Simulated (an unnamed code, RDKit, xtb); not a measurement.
# C4H10Cl2Si: ranking a sample of isomers

Which of a sample of isomers of C4H10Cl2Si is the most stable in the gas at 298.15 K, and what are its properties? The sample is small against all isomers, and the most stable one of this formula need not be in it.

The funnel: GFN2-xTB relaxations, single points with a density functional, relaxations at PBE-D3(BJ)/def2-SVP, harmonic vibrations (at GFN2-xTB), and a last energy at a higher level. All values are calculated.

### Step 1. Drawing up candidates

Isomers were taken from a list of plausible structures; this is a sample, not all of them. That gives 4 candidates.

```csv
label,SMILES,spin
c320,C[SiH2]CCC(Cl)Cl,singlet
c425,CC[C@H](C)[SiH](Cl)Cl,singlet
c709,C[C@@H](CCl)[Si@H](C)Cl,singlet
c924,CC(Cl)(Cl)CC[SiH3],singlet
```

Candidates are built by distance geometry, with a force field where one applies, in up to four conformers (letters a to d).

### Step 2. First filter: tight binding

All 16 starts are relaxed the same way. One of them, c425b (taken from a list of plausible isomers, embedded by distance geometry and MMFF94), in full:

The input, start.xyz:

```xyz
17
c425b
C      1.134221    -0.633167     0.442091
C     -0.280078    -0.121368     0.685490
C     -0.683530     1.186698    -0.017667
C     -0.509790     1.062456    -1.557503
Cl    -0.614183     4.405260    -0.195205
Cl    -0.274068     2.946712     2.676600
Si     0.165847     2.746458     0.640741
H      1.303588    -0.869109    -0.569887
H      1.861882     0.120661     0.760472
H      1.296465    -1.551987     1.062306
H     -0.459207    -0.035225     1.784778
H     -0.945968    -0.869336     0.342745
H     -1.756676     1.324971     0.146671
H     -0.980942     0.147697    -1.909742
H      0.545225     1.020496    -1.848040
H     -0.991373     1.894357    -2.084862
H      1.624716     2.772552     0.502315
```

Launch:

```
$ xtb start.xyz --gfn 2 --opt
```

Log (excerpt; [...] marks lines left out):

```text
* xtb version 6.7.1
[...]
          :  # basis functions                  56          :
[...]
          :  # electrons                        44          :
[...]
          :  Hamiltonian                  GFN2-xTB          :
[...]
          :  net charge                          0          :
          :  unpaired electrons                  0          :
[...]
   *** convergence criteria satisfied after 16 iterations ***
[...]
   *** GEOMETRY OPTIMIZATION CONVERGED AFTER 14 ITERATIONS ***
[...]
   *** convergence criteria satisfied after 3 iterations ***
[...]
         ::                     SUMMARY                     ::
         :::::::::::::::::::::::::::::::::::::::::::::::::::::
         :: total energy             -24.586032770021 Eh    ::
         :: gradient norm              0.000580542047 Eh/a0 ::
         :: HOMO-LUMO gap              5.844536772787 eV    ::
         ::.................................................::
         :: SCC energy               -24.812123574153 Eh    ::
         :: -> isotropic ES            0.028694324133 Eh    ::
         :: -> anisotropic ES          0.002558518384 Eh    ::
         :: -> anisotropic XC          0.007535667638 Eh    ::
         :: -> dispersion             -0.014398171575 Eh    ::
         :: repulsion energy           0.226090804132 Eh    ::
         :: add. restraining           0.000000000000 Eh    ::
         :: total charge              -0.000000000000 e     ::
         :::::::::::::::::::::::::::::::::::::::::::::::::::::
[...]
        22        2.0000           -0.4071477             -11.0791 (HOMO)
        23                         -0.1923650              -5.2345 (LUMO)
[...]
     #   Z          covCN         q      C6AA      α(0)
     1   6          3.751    -0.110    22.671     6.790
     2   6          3.810    -0.061    21.660     6.625
     3   6          3.746    -0.104    22.567     6.776
     4   6          3.769    -0.110    22.641     6.781
     5  17          0.808    -0.228   106.254    15.769
     6  17          0.808    -0.223   106.086    15.756
     7  14          3.428     0.543   103.394    19.897
     8   1          0.925     0.038     2.470     2.458
     9   1          0.925     0.032     2.560     2.502
    10   1          0.925     0.040     2.442     2.444
    11   1          0.924     0.031     2.568     2.506
    12   1          0.924     0.036     2.501     2.473
    13   1          0.923     0.040     2.449     2.447
    14   1          0.925     0.041     2.430     2.438
[...]
     #   Z sym  total        # sym  WBO       # sym  WBO       # sym  WBO
 ---------------------------------------------------------------------------
     1   6      3.997 --     2      1.023    10      0.986     8      0.986
                             9      0.985
     2   6      3.996 --     1      1.023     3      1.008    11      0.980
                            12      0.974
     3   6      3.991 --     4      1.020     2      1.008    13      0.961
                             7      0.865
     4   6      3.996 --     3      1.020    16      0.990    15      0.989
                            14      0.983
     5  17      1.228 --     7      1.094
     6  17      1.235 --     7      1.099
     7  14      3.955 --     6      1.099     5      1.094    17      0.871
                             3      0.865
     8   1      0.999 --     1      0.986
[...]
molecular dipole:
                 x           y           z       tot (Debye)
 q only:        0.391      -0.658      -0.461
   full:        0.254      -0.720      -0.479       2.292
molecular quadrupole (traceless):
[...]
          | TOTAL ENERGY              -24.586032770021 Eh   |
          | GRADIENT NORM               0.000580542047 Eh/α |
          | HOMO-LUMO GAP               5.844536772787 eV   |
           -------------------------------------------------
[...]
```

### Step 3. What the search left

16 of the 16 relaxations converged. 16 distinct structures remain:

```
label  start             SMILES after     spin  energy (kcal/mol)
c425b  drawn    CC[C@H](C)[SiH](Cl)Cl  singlet                0.0
c425c  drawn    CC[C@H](C)[SiH](Cl)Cl  singlet                0.5
c425d  drawn    CC[C@H](C)[SiH](Cl)Cl  singlet                0.6
c425a  drawn    CC[C@H](C)[SiH](Cl)Cl  singlet                0.6
c709d  drawn  C[C@@H](CCl)[Si@H](C)Cl  singlet               31.1
c709b  drawn  C[C@@H](CCl)[Si@H](C)Cl  singlet               31.8
c709c  drawn  C[C@@H](CCl)[Si@H](C)Cl  singlet               31.9
c709a  drawn  C[C@@H](CCl)[Si@H](C)Cl  singlet               32.0
c924a  drawn       CC(Cl)(Cl)CC[SiH3]  singlet               51.5
c924b  drawn       CC(Cl)(Cl)CC[SiH3]  singlet               51.7
c924c  drawn       CC(Cl)(Cl)CC[SiH3]  singlet               52.1
c924d  drawn       CC(Cl)(Cl)CC[SiH3]  singlet               53.6
c320c  drawn         C[SiH2]CCC(Cl)Cl  singlet               61.8
c320d  drawn         C[SiH2]CCC(Cl)Cl  singlet               61.9
c320a  drawn         C[SiH2]CCC(Cl)Cl  singlet               62.3
c320b  drawn         C[SiH2]CCC(Cl)Cl  singlet               62.4
```

### Step 4. Screening with a density functional

A choice of the minima (the low ones first, few conformers of a pattern, up to a cap) and the lowest that fell apart get a single point at r2SCAN-D4/def2-SVP on the tight-binding geometry, and one at HF/STO-3G for comparison. The lowest singlets are also tried as triplets at the same geometry (label ending in t). Within 30 kcal/mol but not screened, among others: c425d, c425a. The first, c425b:

The input, input.yaml:

```yaml
crystal:
  periodic: [false, false, false]
  atoms:
    - symbol: C
      position_ang: [1.127397, -0.519639, 0.584996]
    - symbol: C
      position_ang: [-0.348098, -0.148292, 0.652922]
    - symbol: C
      position_ang: [-0.706674, 1.163479, -0.060225]
    - symbol: C
      position_ang: [-0.539177, 1.042458, -1.577211]
    - symbol: Cl
      position_ang: [-0.694299, 4.353043, -0.095385]
    - symbol: Cl
      position_ang: [0.126369, 2.710134, 2.637855]
    - symbol: Si
      position_ang: [0.219602, 2.694240, 0.618233]
    - symbol: H
      position_ang: [1.465024, -0.601002, -0.444827]
    - symbol: H
      position_ang: [1.735370, 0.225197, 1.093785]
    - symbol: H
      position_ang: [1.289835, -1.479453, 1.070664]
    - symbol: H
      position_ang: [-0.640579, -0.069141, 1.702348]
    - symbol: H
      position_ang: [-0.937513, -0.954627, 0.207958]
    - symbol: H
      position_ang: [-1.777897, 1.325122, 0.124590]
    - symbol: H
      position_ang: [-1.099028, 0.187433, -1.951852]
    - symbol: H
      position_ang: [0.504370, 0.914720, -1.851588]
    - symbol: H
      position_ang: [-0.909599, 1.936170, -2.073444]
    - symbol: H
      position_ang: [1.621025, 2.768284, 0.222483]
basis:
  gaussian: {orbitals: def2-SVP}
hamiltonian: {xc: r2scan, dispersion: d4}
scf: {lower_state_search: off}
```

Launch:

```
$ dft run input.yaml --threads 4 --pin off --max-ram 7830MiB --events-out events.jsonl --progress --plain --runs-dir runs
```

Log (excerpt; [...] marks lines left out):

```text
Warning: RAYON_NUM_THREADS=4 ignored (pool sized by the plan → 4); use --threads N
Functional definition: r2SCAN
  name "r2SCAN"
[...]
1798 factors; their error is unknown
[...]
mean field -37218.95923865 eV, -1367.7715241036 hartree, gradient 7.3e-6 eV, S^2 0.000000; 0 other end points of the search recorded, 0 dependent functions left out
reference -37218.95924927 eV, -1367.7715244940 hartree; 41, 41 occupied and 119, 119 virtual orbitals, 1798 factors
Total energy: -37219.09449086 eV, -1367.7764945306 hartree
Checks for a lower state left out: stability, starts, cluster_reference, orbital_swaps, neighbouring_geometries, increment
```

Run time: 2.6 s. Hardware: 4 threads of Arm Neoverse V2, shared host; peak memory 0.24 GiB.

Relative energies in kcal/mol, each column from its lowest structure that stays in one piece:

| label | SMILES | spin | GFN2-xTB | HF/STO-3G | r2SCAN-D4/def2-SVP |
| --- | --- | --- | --- | --- | --- |
| c425b | CC[C@H](C)[SiH](Cl)Cl | singlet | 0.0 | 0.0 | 0.0 |
| c425c | CC[C@H](C)[SiH](Cl)Cl | singlet | 0.5 | 0.5 | 0.3 |
| c709d | C[C@@H](CCl)[Si@H](C)Cl | singlet | 31.1 | 24.4 | 26.0 |
| c709b | C[C@@H](CCl)[Si@H](C)Cl | singlet | 31.8 | 25.2 | 26.1 |
| c425bt | CC[C@H](C)[SiH](Cl)Cl | triplet | – | – | 162.8 |
| c709dt | C[C@@H](CCl)[Si@H](C)Cl | triplet | – | – | 186.5 |

### Step 5. Third filter: density-functional geometries

3 candidates are relaxed at PBE-D3(BJ)/def2-SVP (chosen among the lowest in one piece, one conformer a pattern, with other spins of them). The first, c425b:

input.yaml, as its differences from that of step 4:

```diff
@@ -39,3 +39,5 @@
   gaussian: {orbitals: def2-SVP}
-hamiltonian: {xc: r2scan, dispersion: d4}
-scf: {lower_state_search: off}
+magnetization: {spin_polarized: false, initial_magnetization: 0}
+hamiltonian: {xc: {name: PBE}, dispersion: d3bj}
+scf: {lower_state_search: "off"}
+relax: {f_tol: 0.006}
```

Launch:

```
$ dft run input.yaml --threads 4 --pin off --max-ram 7830MiB --events-out events.jsonl --progress --plain --runs-dir runs
```

Log (excerpt; [...] marks lines left out):

```text
Warning: RAYON_NUM_THREADS=4 ignored (pool sized by the plan → 4); use --threads N
[...]
Functional definition: PBE
  name "PBE"
[...]
1798 factors; their error is unknown
[...]
mean field -37203.13627601 eV, -1367.1900409518 hartree, gradient 4.6e-6 eV, S^2 0.000000; 0 other end points of the search recorded, 0 dependent functions left out
[...]
reference -37203.13631356 eV, -1367.1900423319 hartree; 41, 41 occupied and 119, 119 virtual orbitals, 1798 factors
relax step   1: F+E_penalty+E_count = -37203.66129448 eV  Δ(F+E_penalty+E_count) = +0.000e0 eV  max|allowed force component| = 1.241e0 eV/Å  Δτ_max = 0.0000 Å  (20 SCF iters, accepted)
[...]
relax step   7: F+E_penalty+E_count = -37203.84619536 eV  Δ(F+E_penalty+E_count) = -4.103e-5 eV  max|allowed force component| = 6.400e-3 eV/Å  Δτ_max = 0.0128 Å  (20 SCF iters, accepted)
[...]
Atom 8 at     1.773055     0.209580     1.127338 Å, force     0.001273     0.000636     0.001018 eV/Å
Atom 9 at     1.310587    -1.511582     1.122146 Å, force    -0.001177    -0.000583     0.001458 eV/Å
Atom 10 at    -0.658128    -0.061289     1.728378 Å, force     0.000719     0.001674    -0.000174 eV/Å
Atom 11 at    -0.959117    -0.977017     0.236641 Å, force     0.000289    -0.000328     0.000307 eV/Å
Atom 12 at    -1.782242     1.373866     0.144634 Å, force     0.001591    -0.000314    -0.000371 eV/Å
Atom 13 at    -1.131616     0.228951    -2.016693 Å, force    -0.000897    -0.000164     0.000246 eV/Å
Atom 14 at     0.517572     0.908339    -1.893419 Å, force    -0.000101    -0.000186     0.000460 eV/Å
Atom 15 at    -0.882712     2.001205    -2.096255 Å, force    -0.000532     0.000477    -0.000199 eV/Å
Atom 16 at     1.627891     2.788719     0.161217 Å, force    -0.002582    -0.000729     0.001502 eV/Å
Dipole moment:     0.025585    -0.399614    -0.226195 e Å
Checks for a lower state left out: stability, starts, cluster_reference, orbital_swaps, neighbouring_geometries, increment
```

It took 14 s on 4 threads of Arm Neoverse V2, shared host; peak memory 0.24 GiB.

Energy change by step (eV): 0.0000, -0.1731, -0.1838, -0.1845, -0.1847, -0.1849, -0.1849, -0.1849.

After the run. Bond lengths: C1–C2 1.531 Å, C2–C3 1.544 Å, C3–C4 1.539 Å, C3–Si7 1.892 Å, Cl5–Si7 2.084 Å, Cl6–Si7 2.084 Å, C1–H8 1.109 Å, C1–H9 1.111 Å, C1–H10 1.108 Å, C2–H11 1.110 Å, C2–H12 1.113 Å, C3–H13 1.114 Å, C4–H14 1.110 Å, C4–H15 1.110 Å, C4–H16 1.109 Å, Si7–H17 1.497 Å. Some angles: C1–C2–C3 115.3°, C2–C3–C4 113.9°, C2–C3–Si7 113.3°, C4–C3–Si7 109.5°, C3–Si7–Cl5 108.2°, C3–Si7–Cl6 110.0°, Cl5–Si7–Cl6 108.9°, C1–C2–H11 109.1°, C1–C2–H12 109.5°, C3–C2–H11 108.6°.

### Step 6. After refinement

| label | spin | r2SCAN-D4/def2-SVP (kcal/mol) | PBE-D3(BJ)/def2-SVP, relaxed (kcal/mol) | time | note |
| --- | --- | --- | --- | --- | --- |
| c425b | singlet | 0.0 | 0.0 | 14 s |  |
| c709d | singlet | 26.0 | 25.2 | 14 s |  |
| c425bt | triplet | 162.8 | 79.7 | 2.9 min | fell apart (C[CH]CC.Cl[SiH]Cl) |

c425b: Bond lengths: C1–C2 1.531 Å, C2–C3 1.544 Å, C3–C4 1.539 Å, C3–Si7 1.892 Å, Cl5–Si7 2.084 Å, Cl6–Si7 2.084 Å, C1–H8 1.109 Å, C1–H9 1.111 Å, C1–H10 1.108 Å, C2–H11 1.110 Å, C2–H12 1.113 Å, C3–H13 1.114 Å, C4–H14 1.110 Å, C4–H15 1.110 Å, C4–H16 1.109 Å, Si7–H17 1.497 Å. Some angles: C1–C2–C3 115.3°, C2–C3–C4 113.9°, C2–C3–Si7 113.3°, C4–C3–Si7 109.5°, C3–Si7–Cl5 108.2°, C3–Si7–Cl6 110.0°, Cl5–Si7–Cl6 108.9°, C1–C2–H11 109.1°, C1–C2–H12 109.5°, C3–C2–H11 108.6°.

c709d: Bond lengths: C1–C2 1.534 Å, C2–C3 1.524 Å, C3–Cl5 1.822 Å, C2–Si7 1.913 Å, C4–Si7 1.878 Å, Cl6–Si7 2.104 Å, C1–H8 1.108 Å, C1–H9 1.109 Å, C1–H10 1.111 Å, C2–H11 1.115 Å, C3–H12 1.109 Å, C3–H13 1.107 Å, Si7–H14 1.499 Å, C4–H15 1.108 Å, C4–H16 1.109 Å, C4–H17 1.109 Å. Some angles: C1–C2–C3 113.3°, C1–C2–Si7 111.2°, C3–C2–Si7 111.9°, C2–C3–Cl5 111.9°, C2–Si7–C4 112.4°, C2–Si7–Cl6 105.4°, C4–Si7–Cl6 108.9°, C1–C2–H11 109.2°, C3–C2–H11 106.2°, Si7–C2–H11 104.6°.

c425bt: Bond lengths: C1–C2 1.536 Å, C2–C3 1.497 Å, C3–C4 1.490 Å, Cl5–Si7 2.085 Å, Cl6–Si7 2.085 Å, C1–H8 1.109 Å, C1–H9 1.109 Å, C1–H10 1.108 Å, C2–H11 1.110 Å, C2–H12 1.123 Å, C3–H13 1.102 Å, C4–H14 1.120 Å, C4–H15 1.113 Å, C4–H16 1.108 Å, Si7–H17 1.510 Å. Some angles: C1–C2–C3 115.5°, C2–C3–C4 122.7°, Cl5–Si7–Cl6 111.1°, C1–C2–H11 109.4°, C1–C2–H12 108.2°, C3–C2–H11 109.0°, C3–C2–H12 109.3°, C2–C1–H8 112.1°, C2–C1–H9 110.8°, C2–C1–H10 111.0°.

### Step 7. Are they minima? Harmonic frequencies

The lowest few in one piece go on as finalists (c425bt drops out). In this search the thermal terms come from GFN2-xTB at its own nearest minimum. The first, c425b:

The input, start.xyz:

```xyz
17
c425b
C      1.135842    -0.541946     0.614954
C     -0.344529    -0.155040     0.667439
C     -0.713119     1.149451    -0.072482
C     -0.539990     1.071115    -1.599843
Cl    -0.785536     4.370335    -0.102191
Cl     0.162891     2.667982     2.674159
Si     0.198428     2.668518     0.590566
H      1.506850    -0.643062    -0.425286
H      1.773055     0.209580     1.127338
H      1.310587    -1.511582     1.122146
H     -0.658128    -0.061289     1.728378
H     -0.959117    -0.977017     0.236641
H     -1.782242     1.373866     0.144634
H     -1.131616     0.228951    -2.016693
H      0.517572     0.908339    -1.893419
H     -0.882712     2.001205    -2.096255
H      1.627891     2.788719     0.161217
```

Launch:

```
$ xtb start.xyz --gfn 2 --ohess tight
```

Log (excerpt; [...] marks lines left out):

```text
* xtb version 6.7.1
[...]
          :  # basis functions                  56          :
[...]
          :  # electrons                        44          :
[...]
          :  Hamiltonian                  GFN2-xTB          :
[...]
          :  net charge                          0          :
          :  unpaired electrons                  0          :
[...]
   *** convergence criteria satisfied after 13 iterations ***
[...]
   *** GEOMETRY OPTIMIZATION CONVERGED AFTER 10 ITERATIONS ***
[...]
   *** convergence criteria satisfied after 3 iterations ***
[...]
         ::                     SUMMARY                     ::
         :::::::::::::::::::::::::::::::::::::::::::::::::::::
         :: total energy             -24.586035653929 Eh    ::
         :: gradient norm              0.000175098155 Eh/a0 ::
         :: HOMO-LUMO gap              5.846532579466 eV    ::
         ::.................................................::
         :: SCC energy               -24.812304405719 Eh    ::
         :: -> isotropic ES            0.028664531781 Eh    ::
         :: -> anisotropic ES          0.002565350140 Eh    ::
         :: -> anisotropic XC          0.007534885589 Eh    ::
         :: -> dispersion             -0.014401987234 Eh    ::
         :: repulsion energy           0.226268751790 Eh    ::
         :: add. restraining           0.000000000000 Eh    ::
         :: total charge               0.000000000000 e     ::
         :::::::::::::::::::::::::::::::::::::::::::::::::::::
[...]
        22        2.0000           -0.4071502             -11.0791 (HOMO)
        23                         -0.1922931              -5.2326 (LUMO)
[...]
molecular dipole:
                 x           y           z       tot (Debye)
 q only:        0.387      -0.652      -0.467
   full:        0.251      -0.715      -0.485       2.287
molecular quadrupole (traceless):
[...]
          | TOTAL ENERGY              -24.586035654307 Eh   |
          | TOTAL ENTHALPY            -24.441931623718 Eh   |
          | TOTAL FREE ENERGY         -24.489528316627 Eh   |
          | GRADIENT NORM               0.000174536484 Eh/α |
[...]
```

### Step 8. Zero-point energy and free-energy terms

As xtb prints them, at 298.15 K, with its own treatment of low modes:

| label | SMILES | spin | lowest mode (cm⁻¹) | zero-point (kcal/mol) | G − E (kcal/mol) |
| --- | --- | --- | --- | --- | --- |
| c425b | CC[C@H](C)[SiH](Cl)Cl | singlet | 37 | 83.4 | 60.6 |
| c709d | C[C@@H](CCl)[Si@H](C)Cl | singlet | 41 | 81.9 | 58.9 |

### Step 9. Last filter: a higher level

Each finalist gets a single point at CCSD(T)/def2-SVP + MP2/def2-TZVPP - MP2/def2-SVP.

c425b, CCSD(T)/def2-SVP:

The input, input.yaml:

```yaml
crystal:
  periodic: [false, false, false]
  atoms:
    - symbol: C
      position_ang: [1.135842, -0.541946, 0.614954]
    - symbol: C
      position_ang: [-0.344529, -0.155040, 0.667439]
    - symbol: C
      position_ang: [-0.713119, 1.149451, -0.072482]
    - symbol: C
      position_ang: [-0.539990, 1.071115, -1.599843]
    - symbol: Cl
      position_ang: [-0.785536, 4.370335, -0.102191]
    - symbol: Cl
      position_ang: [0.162891, 2.667982, 2.674159]
    - symbol: Si
      position_ang: [0.198428, 2.668518, 0.590566]
    - symbol: H
      position_ang: [1.506850, -0.643062, -0.425286]
    - symbol: H
      position_ang: [1.773055, 0.209580, 1.127338]
    - symbol: H
      position_ang: [1.310587, -1.511582, 1.122146]
    - symbol: H
      position_ang: [-0.658128, -0.061289, 1.728378]
    - symbol: H
      position_ang: [-0.959117, -0.977017, 0.236641]
    - symbol: H
      position_ang: [-1.782242, 1.373866, 0.144634]
    - symbol: H
      position_ang: [-1.131616, 0.228951, -2.016693]
    - symbol: H
      position_ang: [0.517572, 0.908339, -1.893419]
    - symbol: H
      position_ang: [-0.882712, 2.001205, -2.096255]
    - symbol: H
      position_ang: [1.627891, 2.788719, 0.161217]
basis:
  gaussian: {orbitals: def2-SVP}
correlation: {method: ccsd_t, frozen_orbitals: {H: 0, Cl: 5, C: 1, Si: 5}}
```

Launch:

```
$ dft run input.yaml --threads 4 --pin off --max-ram 7830MiB --events-out events.jsonl --progress --plain --runs-dir runs
```

Log (excerpt; [...] marks lines left out):

```text
Warning: RAYON_NUM_THREADS=4 ignored (pool sized by the plan → 4); use --threads N
Functional definition: HF
  name "HF"
[...]
1597 factors; integrals over basis functions are off by at most 1.1e-3 eV
[...]
mean field -37139.42125079 eV, -1364.8485569627 hartree, gradient 1.2e-6 eV, S^2 0.000000; 0 other end points of the search recorded, 0 dependent functions left out
19 core orbitals not correlated: weight in the atoms' cores, before any rotation towards them, 1.000 or more for the frozen orbitals, at most 0.000 for the correlated occupied ones
reference -37139.42125079 eV, -1364.8485569627 hartree; 22, 22 occupied and 119, 119 virtual orbitals, 1597 factors
second order -25.61943725 eV of doubles, -0.00000000 eV of singles
cycle   1  -27.24515067 eV  change    -1.6e0 eV  update   1.0e-1
[...]
cycle   8  -27.99786588 eV  change   -1.9e-5 eV  update   1.8e-5
perturbative correction -0.79108908 eV, -0.0290719874 hartree
Total energy: -37168.21020575 eV, -1365.9065315435 hartree
```

Run time: 44 s. Hardware: 4 threads of Arm Neoverse V2, shared host; peak memory 1.5 GiB.

(Continued in part 2 of 2.)
